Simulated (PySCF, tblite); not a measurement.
# C8H8O: diradical character, part 3 of 4

tblite 0.8.0 and PySCF 2.14.0. Atoms count from 0.

### Step 11. Diradical character: CAM-B3LYP/def2-SVP, other SCF options, geometry of multiplicity 3

What the job is given:

```
{"job": {"kind": "bs", "xc": "CAM-B3LYP", "basis": "def2-SVP", "rks": true, "grid": 1, "scf": {"max_cycle": 51}}, "charge": 0, "high_spin_multiplicity": 3}
C      0.085121     2.577990     0.349136
C     -0.084083     2.200172     0.295627
C      0.356373     0.158654     0.019269
O      1.680627     0.398000     0.063414
C      2.566423    -0.678375    -0.059144
C     -0.209604    -1.098472    -0.158675
C     -1.601802    -1.248417    -0.192204
C     -2.436577    -0.138157    -0.047296
C     -1.885415     1.121506     0.130365
H      1.099006     2.966331     0.412939
H      2.422029    -1.421141     0.745018
H      3.579067    -0.262999     0.018031
H      2.461639    -1.186104    -1.034182
H      0.425441    -1.977310    -0.274484
H     -2.028371    -2.243804    -0.333344
H     -3.521456    -0.259506    -0.074110
H     -2.527704     1.997066     0.244475
```

With the program's defaults for keys left out, this is: CAM-B3LYP/def2-SVP high-spin, broken-symmetry and restricted single points, gas phase.

Log:

```text
high-spin state, multiplicity 3
final grid: 66400 points
cycle   1  E = -375.9922416601  dE =  4.868e+00  |g| = 4.731e-01  |ddm| = 5.754e+00
cycle   2  E = -376.0380909742  dE = -4.585e-02  |g| = 4.126e-01  |ddm| = 2.808e+00
cycle   3  E = -376.1107221581  dE = -7.263e-02  |g| = 1.030e-01  |ddm| = 1.114e+00
cycle   4  E = -376.1164824179  dE = -5.760e-03  |g| = 4.224e-02  |ddm| = 2.264e-01
cycle   5  E = -376.1180723829  dE = -1.590e-03  |g| = 1.877e-02  |ddm| = 1.258e-01
cycle   6  E = -376.1186891483  dE = -6.168e-04  |g| = 1.092e-02  |ddm| = 8.537e-02
cycle   7  E = -376.1190174193  dE = -3.283e-04  |g| = 6.670e-03  |ddm| = 7.518e-02
cycle   8  E = -376.1191671253  dE = -1.497e-04  |g| = 2.321e-03  |ddm| = 7.005e-02
cycle   9  E = -376.1191842488  dE = -1.712e-05  |g| = 1.065e-03  |ddm| = 2.162e-02
cycle  10  E = -376.1191873513  dE = -3.102e-06  |g| = 6.638e-04  |ddm| = 6.119e-03
cycle  11  E = -376.1191884834  dE = -1.132e-06  |g| = 3.963e-04  |ddm| = 4.616e-03
cycle  12  E = -376.1191889476  dE = -4.642e-07  |g| = 1.709e-04  |ddm| = 3.090e-03
cycle  13  E = -376.1191890902  dE = -1.426e-07  |g| = 1.172e-04  |ddm| = 2.183e-03
cycle  14  E = -376.1191891319  dE = -4.167e-08  |g| = 7.202e-05  |ddm| = 1.308e-03
cycle  15  E = -376.1191891425  dE = -1.066e-08  |g| = 4.658e-05  |ddm| = 5.185e-04
cycle  16  E = -376.1191891480  dE = -5.534e-09  |g| = 2.606e-05  |ddm| = 4.974e-04
converged SCF energy = -376.1191891480

broken-symmetry state, M_S = 0, start: spins of the second site flipped
final grid: 66400 points
cycle   1  E = -376.1051609932  dE = -5.839e-03  |g| = 2.311e-02  |ddm| = 4.361e-01
cycle   2  E = -376.1064002649  dE = -1.239e-03  |g| = 1.358e-02  |ddm| = 2.377e-01
cycle   3  E = -376.1068099998  dE = -4.097e-04  |g| = 1.285e-02  |ddm| = 1.357e-01
cycle   4  E = -376.1070541831  dE = -2.442e-04  |g| = 4.452e-03  |ddm| = 9.308e-02
cycle   5  E = -376.1070981111  dE = -4.393e-05  |g| = 2.426e-03  |ddm| = 2.868e-02
cycle   6  E = -376.1071161586  dE = -1.805e-05  |g| = 8.489e-04  |ddm| = 2.227e-02
cycle   7  E = -376.1071187149  dE = -2.556e-06  |g| = 4.902e-04  |ddm| = 7.472e-03
cycle   8  E = -376.1071199528  dE = -1.238e-06  |g| = 2.819e-04  |ddm| = 5.832e-03
cycle   9  E = -376.1071203999  dE = -4.471e-07  |g| = 2.418e-04  |ddm| = 2.381e-03
cycle  10  E = -376.1071207843  dE = -3.844e-07  |g| = 2.025e-04  |ddm| = 1.821e-03
cycle  11  E = -376.1071212772  dE = -4.929e-07  |g| = 1.770e-04  |ddm| = 2.395e-03
cycle  12  E = -376.1071219362  dE = -6.591e-07  |g| = 1.374e-04  |ddm| = 3.939e-03
cycle  13  E = -376.1071224889  dE = -5.527e-07  |g| = 1.006e-04  |ddm| = 4.543e-03
cycle  14  E = -376.1071227339  dE = -2.450e-07  |g| = 7.996e-05  |ddm| = 2.920e-03
cycle  15  E = -376.1071228675  dE = -1.336e-07  |g| = 5.639e-05  |ddm| = 2.202e-03
cycle  16  E = -376.1071229483  dE = -8.073e-08  |g| = 3.760e-05  |ddm| = 2.140e-03
cycle  17  E = -376.1071229734  dE = -2.511e-08  |g| = 2.201e-05  |ddm| = 1.283e-03
cycle  18  E = -376.1071229771  dE = -3.776e-09  |g| = 1.358e-05  |ddm| = 4.755e-04
converged SCF energy = -376.1071229771

<S^2> high spin = 2.1300, broken symmetry = 1.0577
E(HS) - E(BS) = -2648.22 cm-1
J_noodleman = 2648.22 cm-1
J_unprojected = 1324.11 cm-1
J_yamaguchi = 2469.70 cm-1

restricted closed-shell singlet
final grid: 66400 points
cycle   1  E = -376.0240331965  dE =  1.359e-02  |g| = 4.308e-01  |ddm| = 3.391e+00
cycle   2  E = -375.9731799886  dE =  5.085e-02  |g| = 6.147e-01  |ddm| = 3.032e+00
cycle   3  E = -376.0731204244  dE = -9.994e-02  |g| = 3.345e-02  |ddm| = 1.457e+00
cycle   4  E = -376.0733797225  dE = -2.593e-04  |g| = 1.629e-02  |ddm| = 9.518e-02
cycle   5  E = -376.0734653741  dE = -8.565e-05  |g| = 3.519e-03  |ddm| = 7.128e-02
cycle   6  E = -376.0734754232  dE = -1.005e-05  |g| = 1.744e-03  |ddm| = 2.329e-02
cycle   7  E = -376.0734793456  dE = -3.922e-06  |g| = 9.103e-04  |ddm| = 1.878e-02
cycle   8  E = -376.0734812701  dE = -1.925e-06  |g| = 4.874e-04  |ddm| = 1.646e-02
cycle   9  E = -376.0734820740  dE = -8.039e-07  |g| = 4.044e-04  |ddm| = 6.034e-03
cycle  10  E = -376.0734828506  dE = -7.766e-07  |g| = 3.647e-04  |ddm| = 4.961e-03
cycle  11  E = -376.0734833256  dE = -4.750e-07  |g| = 3.640e-04  |ddm| = 2.380e-03
cycle  12  E = -376.0734833989  dE = -7.332e-08  |g| = 3.655e-04  |ddm| = 4.142e-04
cycle  13  E = -376.0734833655  dE =  3.344e-08  |g| = 3.651e-04  |ddm| = 1.694e-04
cycle  14  E = -376.0734834383  dE = -7.281e-08  |g| = 3.658e-04  |ddm| = 3.832e-04
cycle  15  E = -376.0734833853  dE =  5.300e-08  |g| = 3.658e-04  |ddm| = 2.655e-04
cycle  16  E = -376.0734830318  dE =  3.535e-07  |g| = 3.643e-04  |ddm| = 1.870e-03
cycle  17  E = -376.0734819070  dE =  1.125e-06  |g| = 3.593e-04  |ddm| = 5.662e-03
cycle  18  E = -376.0734792928  dE =  2.614e-06  |g| = 3.315e-04  |ddm| = 1.389e-02
cycle  19  E = -376.0734677396  dE =  1.155e-05  |g| = 5.852e-04  |ddm| = 8.823e-02
cycle  20  E = -376.0734673208  dE =  4.188e-07  |g| = 5.088e-04  |ddm| = 5.849e-03
cycle  21  E = -376.0734665964  dE =  7.244e-07  |g| = 3.882e-04  |ddm| = 1.161e-02
cycle  22  E = -376.0734652564  dE =  1.340e-06  |g| = 1.261e-04  |ddm| = 3.574e-02
cycle  23  E = -376.0734650792  dE =  1.772e-07  |g| = 1.212e-04  |ddm| = 1.669e-02
cycle  24  E = -376.0734650839  dE = -4.704e-09  |g| = 1.825e-05  |ddm| = 1.415e-03
converged SCF energy = -376.0734650839
```

It took 2 min on 1 thread of AMD EPYC, shared host; peak memory 0.86 GiB.

What is wrong: the input is at fault (atoms too close), so its values are no properties of the molecule.

### Step 12. Diradical character: CASSCF and SC-NEVPT2/def2-SVP (2,2), geometry of multiplicity 1

What the job is given:

```
{"job": {"kind": "cas", "basis": "def2-SVP", "active": "magnetic"}, "charge": 0, "high_spin_multiplicity": 3}
C      0.021479     2.653532     0.336349
C     -0.481201     1.335390     0.160417
C      0.360431     0.183577     0.017067
O      1.679099     0.403798     0.050131
C      2.566192    -0.675565    -0.069314
C     -0.205063    -1.084838    -0.148890
C     -1.591634    -1.228817    -0.173366
C     -2.439765    -0.126933    -0.037518
C     -1.881447     1.131163     0.121308
H      1.120074     2.722004     0.418006
H      2.427971    -1.408853     0.743711
H      3.577605    -0.256146    -0.003342
H      2.453735    -1.189572    -1.039408
H      0.424596    -1.968060    -0.258322
H     -2.014963    -2.228297    -0.303427
H     -3.523219    -0.258244    -0.060381
H     -2.507987     2.019721     0.226960
```

With the program's defaults for keys left out, this is: CASSCF and SC-NEVPT2/def2-SVP spin states, gas phase.

Log:

```text
start orbitals: natural orbitals of the high-spin HF determinant (converged)
active space: 2 electrons in 2 orbitals, 31 closed; orbitals optimised for multiplicities 3 1
macro   0  E = -382.0318926126  dE =  0.000e+00  |g| = 3.357e-01
macro   1  E = -382.0495217216  dE = -1.763e-02  |g| = 1.593e-01
macro   2  E = -382.0542715832  dE = -4.750e-03  |g| = 6.553e-02
macro   3  E = -382.0552357850  dE = -9.642e-04  |g| = 3.041e-02
macro   4  E = -382.0553756392  dE = -1.399e-04  |g| = 1.194e-02
macro   5  E = -382.0554030108  dE = -2.737e-05  |g| = 5.788e-03
macro   6  E = -382.0554071313  dE = -4.121e-06  |g| = 2.291e-03
macro   7  E = -382.0554078102  dE = -6.789e-07  |g| = 7.314e-04
macro   8  E = -382.0554078980  dE = -8.779e-08  |g| = 2.879e-04
CASSCF converged, mean energy = -382.0554078980
2S+1 = 3  root 0  E(CAS) = -382.05904647  E(NEVPT2) = -383.24732554  occupations 1.000 1.000
2S+1 = 1  root 0  E(CAS) = -382.05176932  E(NEVPT2) = -383.24390381  occupations 1.901 0.099
2S+1 = 1  root 1  E(CAS) = -381.97112808  E(NEVPT2) = -383.18882266  occupations 1.014 0.986
2S+1 = 1  root 2  E(CAS) = -381.84884377  E(NEVPT2) = -383.07797363  occupations 1.901 0.099
D(spin-spin) = 0.6420 cm-1, E/D = 0.144
D(spin-orbit) = 0.1790 cm-1, D(total) = 0.8206 cm-1, E/D = 0.113
```

Run time: 38 s. Hardware: 1 thread of AMD EPYC, shared host; peak memory 0.48 GiB.

From this job:

```
                   quantity         value
low less high spin (NEVPT2)  2.1 kcal/mol
         diradical index y0          0.10
               zero-field D    0.821 cm⁻¹
```

### Step 13. Diradical character: CASSCF and SC-NEVPT2/def2-SVP (8,8), geometry of multiplicity 1

Settings changed since step 12:

```diff
@@ -1,2 +1,2 @@
-{"job": {"kind": "cas", "basis": "def2-SVP", "active": "magnetic"}, "charge": 0, "high_spin_multiplicity": 3}
+{"job": {"kind": "cas", "basis": "def2-SVP", "active": "natural", "max": 8}, "charge": 0, "high_spin_multiplicity": 3}
 C      0.021479     2.653532     0.336349
```

Method: CASSCF and SC-NEVPT2/def2-SVP spin states, gas phase.

Log:

```text
start orbitals: natural orbitals of the high-spin HF determinant (converged)
active space: 8 electrons in 8 orbitals, 28 closed; orbitals optimised for multiplicities 3 1
macro   0  E = -382.1232347159  dE =  0.000e+00  |g| = 2.147e-01
macro   1  E = -382.1291721936  dE = -5.937e-03  |g| = 4.713e-02
macro   2  E = -382.1295838213  dE = -4.116e-04  |g| = 1.324e-02
macro   3  E = -382.1296064879  dE = -2.267e-05  |g| = 3.921e-03
macro   4  E = -382.1296087334  dE = -2.246e-06  |g| = 1.106e-03
macro   5  E = -382.1296089975  dE = -2.641e-07  |g| = 3.940e-04
macro   6  E = -382.1296090733  dE = -7.580e-08  |g| = 2.204e-04
CASSCF converged, mean energy = -382.1296090733
2S+1 = 3  root 0  E(CAS) = -382.13769956  E(NEVPT2) = -383.25595984  occupations 1.958 1.900 1.893 1.001 1.000 0.109 0.101 0.039
2S+1 = 3  root 1  E(CAS) = -382.01029508  occupations 1.919 1.851 1.426 1.090 0.991 0.499 0.152 0.072
2S+1 = 1  root 0  E(CAS) = -382.12151858  E(NEVPT2) = -383.24801782  occupations 1.960 1.912 1.906 1.886 0.141 0.092 0.070 0.033
2S+1 = 1  root 1  E(CAS) = -382.08036401  occupations 1.945 1.893 1.880 1.067 0.935 0.120 0.111 0.049
2S+1 = 1  root 2  E(CAS) = -381.99535778  occupations 1.914 1.864 1.340 1.202 0.997 0.457 0.155 0.070
D(spin-spin) = 0.5781 cm-1, E/D = 0.144
D(spin-orbit) = 0.0299 cm-1, D(total) = 0.6078 cm-1, E/D = 0.137
```

Wall time 26 s (1 thread of AMD EPYC, shared host); peak memory 0.46 GiB.

Key values:

```
                   quantity         value
low less high spin (NEVPT2)  5.0 kcal/mol
         diradical index y0          0.14
               zero-field D    0.608 cm⁻¹
```

### Step 14. Diradical character: CASSCF and SC-NEVPT2/def2-SVP (6,6), geometry of multiplicity 1

Settings changed since step 13:

```diff
@@ -1,2 +1,2 @@
-{"job": {"kind": "cas", "basis": "def2-SVP", "active": "natural", "max": 8}, "charge": 0, "high_spin_multiplicity": 3}
+{"job": {"kind": "cas", "basis": "def2-SVP", "active": "natural", "max": 6, "thr": 0.006, "orbitals": "low"}, "charge": 0, "high_spin_multiplicity": 3}
 C      0.021479     2.653532     0.336349
```

Level: CASSCF and SC-NEVPT2/def2-SVP spin states, gas phase.

Log:

```text
start orbitals: natural orbitals of the high-spin HF determinant (converged)
active space: 6 electrons in 6 orbitals, 29 closed; orbitals optimised for multiplicities 1
macro   0  E = -382.0730393452  dE =  0.000e+00  |g| = 4.444e-01
macro   1  E = -382.0934383103  dE = -2.040e-02  |g| = 9.944e-02
macro   2  E = -382.0958863051  dE = -2.448e-03  |g| = 4.693e-02
macro   3  E = -382.0972000236  dE = -1.314e-03  |g| = 3.893e-02
macro   4  E = -382.0976200481  dE = -4.200e-04  |g| = 2.280e-02
macro   5  E = -382.0978500561  dE = -2.300e-04  |g| = 1.080e-02
macro   6  E = -382.0981038011  dE = -2.537e-04  |g| = 1.945e-02
macro   7  E = -382.0982530569  dE = -1.493e-04  |g| = 7.129e-02
macro   8  E = -382.0987928863  dE = -5.398e-04  |g| = 3.107e-02
macro   9  E = -382.0991585942  dE = -3.657e-04  |g| = 2.794e-02
macro  10  E = -382.0989770050  step rejected
macro  11  E = -382.0995395283  dE = -3.809e-04  |g| = 2.064e-02
macro  12  E = -382.0997463254  dE = -2.068e-04  |g| = 7.468e-03
macro  13  E = -382.0997826648  dE = -3.634e-05  |g| = 5.780e-03
macro  14  E = -382.0997905313  dE = -7.866e-06  |g| = 3.214e-03
macro  15  E = -382.0997944827  dE = -3.951e-06  |g| = 1.972e-03
macro  16  E = -382.0997954957  dE = -1.013e-06  |g| = 1.387e-03
macro  17  E = -382.0997962437  dE = -7.480e-07  |g| = 1.133e-03
macro  18  E = -382.0997965583  dE = -3.146e-07  |g| = 8.266e-04
macro  19  E = -382.0997967384  dE = -1.801e-07  |g| = 2.862e-04
macro  20  E = -382.0997967832  dE = -4.475e-08  |g| = 1.396e-04
CASSCF converged, mean energy = -382.0997967832
2S+1 = 3  root 0  E(CAS) = -381.99108812  E(NEVPT2) = -383.21227580  occupations 1.933 1.917 1.003 0.997 0.084 0.066
2S+1 = 3  root 1  E(CAS) = -381.93383154  E(NEVPT2) = -383.09968094  occupations 1.941 1.845 1.080 0.929 0.154 0.051
2S+1 = 1  root 0  E(CAS) = -382.09979678  E(NEVPT2) = -383.24557530  occupations 1.943 1.938 1.935 0.082 0.058 0.044
2S+1 = 1  root 1  E(CAS) = -381.91051464  E(NEVPT2) = -383.16083383  occupations 1.914 1.890 1.034 0.964 0.106 0.091
2S+1 = 1  root 2  E(CAS) = -381.86875134  E(NEVPT2) = -383.05314088  occupations 1.948 1.655 1.185 0.809 0.357 0.047
D(spin-spin) = -0.7626 cm-1, E/D = 0.136
D(spin-orbit) = -0.0141 cm-1, D(total) = -0.7555 cm-1, E/D = 0.128
```

It took 33 s on 1 thread of AMD EPYC, shared host; peak memory 0.46 GiB.

J and the spin gap of this run are not to be taken as properties: the orbitals were optimised for multiplicity 1 alone, so the other state lies too high.

### Step 15. Diradical character: CAM-B3LYP/def2-SVP, geometry of multiplicity 1

Settings changed since step 14:

```diff
@@ -1,2 +1,2 @@
-{"job": {"kind": "cas", "basis": "def2-SVP", "active": "natural", "max": 6, "thr": 0.006, "orbitals": "low"}, "charge": 0, "high_spin_multiplicity": 3}
+{"job": {"kind": "bs", "xc": "CAM-B3LYP", "basis": "def2-SVP", "rks": true, "grid": 1}, "charge": 0, "high_spin_multiplicity": 3}
 C      0.021479     2.653532     0.336349
```

Method: CAM-B3LYP/def2-SVP high-spin, broken-symmetry and restricted single points, gas phase.

Log:

```text
high-spin state, multiplicity 3
final grid: 66400 points
cycle   1  E = -384.2452448513  dE = -4.478e-02  |g| = 7.959e-02  |ddm| = 1.123e+00
cycle   2  E = -384.2517488405  dE = -6.504e-03  |g| = 6.009e-02  |ddm| = 2.043e-01
cycle   3  E = -384.2545859571  dE = -2.837e-03  |g| = 2.674e-02  |ddm| = 8.111e-02
cycle   4  E = -384.2563881854  dE = -1.802e-03  |g| = 1.922e-02  |ddm| = 7.516e-02
cycle   5  E = -384.2574580989  dE = -1.070e-03  |g| = 7.173e-03  |ddm| = 7.254e-02
cycle   6  E = -384.2577045797  dE = -2.465e-04  |g| = 4.377e-03  |ddm| = 3.898e-02
cycle   7  E = -384.2577627152  dE = -5.814e-05  |g| = 1.864e-03  |ddm| = 1.849e-02
cycle   8  E = -384.2577789120  dE = -1.620e-05  |g| = 1.012e-03  |ddm| = 1.060e-02
cycle   9  E = -384.2577818698  dE = -2.958e-06  |g| = 4.681e-04  |ddm| = 4.899e-03
cycle  10  E = -384.2577821517  dE = -2.819e-07  |g| = 1.697e-04  |ddm| = 1.311e-03
cycle  11  E = -384.2577822034  dE = -5.170e-08  |g| = 7.792e-05  |ddm| = 4.736e-04
cycle  12  E = -384.2577822139  dE = -1.057e-08  |g| = 3.498e-05  |ddm| = 2.108e-04
cycle  13  E = -384.2577822170  dE = -3.076e-09  |g| = 2.408e-05  |ddm| = 1.131e-04
converged SCF energy = -384.2577822170

broken-symmetry state, M_S = 0, start: spins of the second site flipped
final grid: 66400 points
cycle   1  E = -384.2391639254  dE = -4.524e-03  |g| = 1.974e-02  |ddm| = 1.548e-01
cycle   2  E = -384.2401945650  dE = -1.031e-03  |g| = 1.243e-02  |ddm| = 5.745e-02
cycle   3  E = -384.2407781848  dE = -5.836e-04  |g| = 1.072e-02  |ddm| = 4.528e-02
cycle   4  E = -384.2411486726  dE = -3.705e-04  |g| = 6.529e-03  |ddm| = 3.588e-02
cycle   5  E = -384.2414572513  dE = -3.086e-04  |g| = 5.160e-03  |ddm| = 4.139e-02
cycle   6  E = -384.2416353052  dE = -1.781e-04  |g| = 4.703e-03  |ddm| = 2.624e-02
cycle   7  E = -384.2416911829  dE = -5.588e-05  |g| = 4.808e-03  |ddm| = 8.008e-03
cycle   8  E = -384.2414335196  dE =  2.577e-04  |g| = 4.166e-03  |ddm| = 4.093e-02
cycle   9  E = -384.2410827350  dE =  3.508e-04  |g| = 2.861e-03  |ddm| = 9.362e-02
cycle  10  E = -384.2410324956  dE =  5.024e-05  |g| = 1.747e-03  |ddm| = 3.375e-02
cycle  11  E = -384.2410241227  dE =  8.373e-06  |g| = 7.320e-04  |ddm| = 2.025e-02
cycle  12  E = -384.2410237595  dE =  3.631e-07  |g| = 3.796e-04  |ddm| = 8.168e-03
cycle  13  E = -384.2410238928  dE = -1.333e-07  |g| = 1.844e-04  |ddm| = 1.561e-03
cycle  14  E = -384.2410239491  dE = -5.621e-08  |g| = 8.641e-05  |ddm| = 5.293e-04
cycle  15  E = -384.2410239631  dE = -1.407e-08  |g| = 4.627e-05  |ddm| = 2.563e-04
cycle  16  E = -384.2410239675  dE = -4.363e-09  |g| = 1.618e-05  |ddm| = 2.004e-04
converged SCF energy = -384.2410239675

<S^2> high spin = 2.0625, broken symmetry = 1.0542
E(HS) - E(BS) = -3678.01 cm-1
J_noodleman = 3678.01 cm-1
J_unprojected = 1839.01 cm-1
J_yamaguchi = 3647.88 cm-1

restricted closed-shell singlet
final grid: 66400 points
cycle   1  E = -384.2370556008  dE = -7.229e-03  |g| = 2.317e-01  |ddm| = 1.231e+00
cycle   2  E = -384.2308041794  dE =  6.251e-03  |g| = 2.791e-01  |ddm| = 6.976e-01
cycle   3  E = -384.2529187882  dE = -2.211e-02  |g| = 1.286e-02  |ddm| = 3.629e-01
cycle   4  E = -384.2529535670  dE = -3.478e-05  |g| = 8.208e-03  |ddm| = 2.531e-02
cycle   5  E = -384.2529732664  dE = -1.970e-05  |g| = 1.832e-03  |ddm| = 1.038e-02
cycle   6  E = -384.2529757026  dE = -2.436e-06  |g| = 7.832e-04  |ddm| = 4.546e-03
cycle   7  E = -384.2529766153  dE = -9.127e-07  |g| = 4.829e-04  |ddm| = 2.873e-03
cycle   8  E = -384.2529771269  dE = -5.116e-07  |g| = 2.892e-04  |ddm| = 2.494e-03
cycle   9  E = -384.2529773653  dE = -2.384e-07  |g| = 1.496e-04  |ddm| = 1.958e-03
cycle  10  E = -384.2529774532  dE = -8.788e-08  |g| = 6.765e-05  |ddm| = 1.640e-03
cycle  11  E = -384.2529774599  dE = -6.756e-09  |g| = 3.174e-05  |ddm| = 4.097e-04
converged SCF energy = -384.2529774599
```

Run time: 1.7 min. Hardware: 1 thread of AMD EPYC, shared host; peak memory 0.73 GiB.

J and the spin gap of this run are not to be taken as properties: a closed-shell solution lies below the broken-symmetry one.

From this job:

```
                   quantity         value
closed shell less high spin  3.0 kcal/mol
```

(Part 3 of 4 ends here.)
